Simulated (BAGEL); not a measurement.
**B2H2F4 ((F2B-mu-H)2): B3LYP/6-31G(d) (density fitting with qzvpp-jkfit, spherical functions)**

What is the energy change on altering one bond length of B2H2F4 ((F2B-mu-H)2) at B3LYP/6-31G* (density fitting with qzvpp-jkfit, spherical functions)? 

The calculation is run with BAGEL 1.2.2.

1 further run of the same task is left out (set aside as unsound or not needed). Runs told in other sessions of the task aren't counted.

### 1 Starting point

B2H2F4: 8 atoms, total charge 0, spin state singlet. The coordinates come from a GFN1-xTB relaxation.

Bond lengths: B1–F2 1.333 Å, B1–F3 1.333 Å, B1–B5 1.833 Å, B5–F6 1.333 Å, B5–F7 1.333 Å, B1–H4 1.353 Å, B5–H8 1.354 Å. Some angles: F2–B1–F3 118.7°, F2–B1–B5 120.6°, F3–B1–B5 120.6°, B1–B5–F6 120.6°, B1–B5–F7 120.6°, F6–B5–F7 118.7°, F2–B1–H4 110.4°, F3–B1–H4 110.4°, H4–B1–B5 48.1°, B1–B5–H8 48.1°.

### 2 A single-point energy at B3LYP/6-31G(d) (density fitting with qzvpp-jkfit, spherical functions)

Contents of input.json:

```json
{ "bagel" : [

{
  "title" : "molecule",
  "basis" : "6-31gs.json",
  "df_basis" : "qzvpp-jkfit",
  "angstrom" : true,
  "geometry" : [
    { "atom" : "B", "xyz" : [   -0.568270,   -0.155940,    0.702050 ] },
    { "atom" : "F", "xyz" : [   -1.297360,   -1.270580,    0.750940 ] },
    { "atom" : "F", "xyz" : [   -0.704480,    0.741470,    1.677910 ] },
    { "atom" : "H", "xyz" : [    0.738370,   -0.454110,    0.513320 ] },
    { "atom" : "B", "xyz" : [    0.568480,    0.156040,   -0.702050 ] },
    { "atom" : "F", "xyz" : [    0.704650,   -0.741350,   -1.677960 ] },
    { "atom" : "F", "xyz" : [    1.297430,    1.270510,   -0.751080 ] },
    { "atom" : "H", "xyz" : [   -0.738820,    0.453960,   -0.513130 ] }
  ]
},
{ "title" : "ks", "xc_func" : "b3lyp" },
{ "title" : "print", "file" : "orbitals.molden", "orbitals" : true }

]}
```

The basis set 6-31G* is read from a file made from the Basis Set Exchange's data (not shown).

Launch:

```
$ BAGEL_NUM_THREADS=1 BAGEL input.json > input.out
```

The log of the run:

```text
* using 1 threads per process

  ===============================================================
  ===============================================================

  *** Geometry ***

  { "atom" : "B", "xyz" : [     -1.073875,     -0.294684,      1.326682 ] },
  { "atom" : "F", "xyz" : [     -2.451655,     -2.401048,      1.419071 ] },
  { "atom" : "F", "xyz" : [     -1.331274,      1.401175,      3.170790 ] },
  { "atom" : "H", "xyz" : [      1.395317,     -0.858144,      0.970034 ] },
  { "atom" : "B", "xyz" : [      1.074272,      0.294873,     -1.326682 ] },
  { "atom" : "F", "xyz" : [      1.331596,     -1.400948,     -3.170885 ] },
  { "atom" : "F", "xyz" : [      2.451787,      2.400916,     -1.419335 ] },
  { "atom" : "H", "xyz" : [     -1.396167,      0.857860,     -0.969675 ] },

  Number of auxiliary basis functions:      494

  Since a DF basis is specified, we compute 2- and 3-index integrals:
    o Being stored without compression. Storage requirement is 0.031 GB

  Number of basis functions:       88
  Number of electrons      :       48

    * METHOD: MOLECULE                             0.27

  *** Kohn-Sham DFT ***

    * Removing 16096 points whose weight is below 1.00e-10
    * Grid points: 103152

  === Nuclear Repulsion ===
   224.5177269072

       - DIIS with orbital gradients will be used.

  === KS iteration (b3lyp / 6-31gs.json) ===
      0       -419.94025768          0.13071192           0.43
      1       -402.99504917          0.20147524           0.41
      2       -425.61633645          0.13657571           0.40
      3       -450.33863582          0.01570584           0.40
      4       -450.44035075          0.00740244           0.40
      5       -450.44750092          0.00640936           0.40
      6       -450.45657185          0.00454814           0.40
      7       -450.46511753          0.00096963           0.41
      8       -450.46547953          0.00044356           0.41
      9       -450.46557452          0.00003132           0.41
     10       -450.46557490          0.00001571           0.41
     11       -450.46557500          0.00000649           0.40
     12       -450.46557501          0.00000346           0.41
     13       -450.46557502          0.00000039           0.41
     14       -450.46557502          0.00000011           0.42
     15       -450.46557502          0.00000009           0.41
     16       -450.46557502          0.00000002           0.40
     17       -450.46557502          0.00000001           0.40
    * SCF iteration converged.

    * Permanent dipole moment:
           (   -0.000747,    -0.000416,     0.000322) a.u.

    * METHOD: KS                                   7.92

    * METHOD: PRINT                                0.02

  ===============================================================
```

Run time: 8.4 s. Hardware: 1 thread of Arm Neoverse V1, shared host; peak memory 0.44 GiB.

### 3 The distorted shape

Contents of input.json:

```json
{ "bagel": [

{
  "title": "molecule",
  "basis": "6-31gs.json",
  "df_basis": "qzvpp-jkfit",
  "angstrom": true,
  "geometry": [
    { "atom": "B", "xyz": [      -1.443002,      -1.493292,       0.760885 ] },
    { "atom": "F", "xyz": [      -2.172092,      -2.607932,       0.809775 ] },
    { "atom": "F", "xyz": [      -1.579212,      -0.595882,       1.736745 ] },
    { "atom": "H", "xyz": [      -0.136362,      -1.791462,       0.572155 ] },
    { "atom": "B", "xyz": [      -0.306252,      -1.181312,      -0.643215 ] },
    { "atom": "F", "xyz": [      -0.170082,      -2.078702,      -1.619125 ] },
    { "atom": "F", "xyz": [       1.297430,       1.270510,      -0.751080 ] },
    { "atom": "H", "xyz": [      -1.613552,      -0.883392,      -0.454295 ] }
  ]
},

{
  "title": "ks",
  "xc_func": "b3lyp"
},

{
  "title": "print",
  "file": "orbitals.molden",
  "orbitals": true
}

]}
```

The basis set 6-31G* is read from a file made from the Basis Set Exchange's data (not shown).

Launch:

```
$ BAGEL_NUM_THREADS=1 BAGEL input.json > input.out
```

The log of the run:

```text
* using 1 threads per process

  ===============================================================
  ===============================================================

  *** Geometry ***

  { "atom" : "B", "xyz" : [     -2.726879,     -2.821913,      1.437864 ] },
  { "atom" : "F", "xyz" : [     -4.104659,     -4.928277,      1.530253 ] },
  { "atom" : "F", "xyz" : [     -2.984278,     -1.126054,      3.281972 ] },
  { "atom" : "H", "xyz" : [     -0.257687,     -3.385373,      1.081216 ] },
  { "atom" : "B", "xyz" : [     -0.578732,     -2.232356,     -1.215500 ] },
  { "atom" : "F", "xyz" : [     -0.321408,     -3.928177,     -3.059703 ] },
  { "atom" : "F", "xyz" : [      2.451787,      2.400916,     -1.419335 ] },
  { "atom" : "H", "xyz" : [     -3.049171,     -1.669369,     -0.858493 ] },

  Number of auxiliary basis functions:      494

  Since a DF basis is specified, we compute 2- and 3-index integrals:
    o Being stored without compression. Storage requirement is 0.031 GB

  Number of basis functions:       88
  Number of electrons      :       48

    * METHOD: MOLECULE                             0.26

  *** Kohn-Sham DFT ***

    * Removing 14548 points whose weight is below 1.00e-10
    * Grid points: 104700

  === Nuclear Repulsion ===
   196.5451747835

       - DIIS with orbital gradients will be used.

  === KS iteration (b3lyp / 6-31gs.json) ===
      0       -417.72597643          0.13364842           0.43
      1       -374.09708053          0.19273659           0.42
      2       -267.91350982          0.19761999           0.42
      3       -347.20802456          0.28762483           0.42
      4       -443.70550641          0.08900007           0.41
      5       -434.16583888          0.07532555           0.41
      6       -448.45674619          0.04877164           0.41
      7       -446.26665694          0.07112368           0.42
      8       -449.91412794          0.01756692           0.41
      9       -450.03792669          0.01420819           0.40
     10       -449.72433882          0.02439141           0.41
     11       -450.09552119          0.01301184           0.43
     12       -449.95420597          0.01831428           0.43
     13       -449.93661644          0.01880881           0.41
     14       -450.13568554          0.01088860           0.42
     15       -450.17801467          0.00854486           0.42
     16       -450.20597755          0.00321076           0.41
     17       -450.21141538          0.00210872           0.42
     18       -450.21312350          0.00080527           0.43
     19       -450.21324517          0.00077283           0.43
     20       -450.21356670          0.00023698           0.42
     21       -450.21360639          0.00002518           0.43
     22       -450.21360616          0.00003115           0.42
     23       -450.21360672          0.00000741           0.42
     24       -450.21360673          0.00000635           0.42
     25       -450.21360675          0.00000060           0.43
     26       -450.21360675          0.00000085           0.44
     27       -450.21360675          0.00000033           0.42
     28       -450.21360675          0.00000027           0.42
     29       -450.21360675          0.00000010           0.41
     30       -450.21360675          0.00000002           0.42
     31       -450.21360675          0.00000001           0.42
    * SCF iteration converged.

    * Permanent dipole moment:
           (    1.148620,     1.605348,    -0.228459) a.u.

    * METHOD: KS                                  14.03

    * METHOD: PRINT                                0.02

  ===============================================================
```

It took 15 s on 1 thread of Arm Neoverse V1, shared host; peak memory 0.45 GiB.

### 4 What came out

Level: B3LYP/6-31G* (density fitting with qzvpp-jkfit, spherical functions).

| quantity | value |
| --- | --- |
| first shape: total energy | -450.46558 Eh |
| first shape: dipole moment | 0.00 D |
| first shape: HOMO energy | -9.88 eV |
| first shape: LUMO energy | 0.64 eV |
| first shape: HOMO–LUMO gap | 10.52 eV |
| distorted shape: total energy | -450.21361 Eh |
| distorted shape: dipole moment | 5.05 D |
| distorted shape: HOMO energy | -7.45 eV |
| distorted shape: LUMO energy | -4.96 eV |
| distorted shape: HOMO–LUMO gap | 2.49 eV |
| energy change with the B5–F7 bond stretched from 1.333 to 2.932 Å | 6.856 eV |

With the B5–F7 bond stretched from 1.333 to 2.932 Å the energy rises by 6.86 eV (158 kcal/mol). The first shape isn't relaxed at this level, so the change isn't measured from a minimum. A restricted reference can't describe the breaking bond well at this length.
